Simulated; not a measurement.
# SrHfN2: a single-point run

The task is a single-point run on SrHfN2. The structure is shown as the input types it. The cell is built on a prototype (ordering on rocksalt) and needn't be the phase found in nature.

Method: density functional or hybrid calculation with the settings of its input, plane waves (as first typed).

### Step 1. The structure to begin with

The structure is trigonal, space group R-3m (No. 166). Conventional cell: a = 3.341 Å, b = 3.341 Å, c = 17.711 Å, α = 90.00°, β = 90.00°, γ = 120.00°. Sr (site symmetry -3m) is surrounded by 6 N at 2.63 Å. Hf (site symmetry -3m) is surrounded by 6 N at 2.26 Å. N (site symmetry 3m) is surrounded by 3 Hf at 2.26 Å and 3 Sr at 2.63 Å.

Structure file:

```
CELL_PARAMETERS angstrom
1.67060 0.96452 5.90375
-1.67060 0.96452 5.90375
0.00000 -1.92904 5.90375
ATOMIC_POSITIONS crystal
Sr 0.00000 0.00000 0.00000
Hf 0.50000 0.50000 0.50000
N 0.23280 0.23280 0.23280
N 0.76720 0.76720 0.76720
```

### Step 2. Running it

input.yaml

```yaml
crystal:
  lattice:
    - [1.6705994971, 0.9645210694, 5.9037522558]
    - [-1.6705994971, 0.9645210694, 5.9037522558]
    - [0.0, -1.9290421387, 5.9037522558]
  atoms:
    - { symbol: Sr, position: [1.0, 0.0, 0.0] }
    - { symbol: Hf, position: [0.5, 0.5, 0.5] }
    - { symbol: "N", position: [0.2328027149, 0.2328027149, 0.2328027149] }
    - { symbol: "N", position: [0.7671972851, 0.7671972851, 0.7671972851] }
kpoints:
  mp_grid: { grid: [6, 6, 6] }
hamiltonian:
  xc: r2scan
scf:
  occupations: { method: fixed }
  n_extra_bands: 5
  max_iter: 93
output:
  forces: true
  stress: true
  eigenvalues: true
basis:
  ecutwfc: 80
```

Command:

```
> dft run input.yaml --threads 4 --pin off --max-ram 3686MiB --backend cpu --events-out ev --progress --plain --runs-dir out
```

Q: Will this input give a usable result? If not, why, and what should change?

The run converged and reported no error, with warnings (band overlap at count, cutoff below recommended, metallic iterate). It gives a largest force of 20.8 eV/Å, which is large; part of it can come from an unrelaxed start.

Look at the input: basis.ecutwfc is 80. The basis cutoff is far too low: the plane waves can't represent the orbitals near the cores. The potentials' recommended cutoff is 500 eV.

To check: delete basis.ecutwfc (the default then holds).

Time and hardware: the run behind this (4 atoms in its input) took 0.82 s of wall time on 4 threads of Arm Neoverse V2. The host was shared with other jobs. The program was a development build.
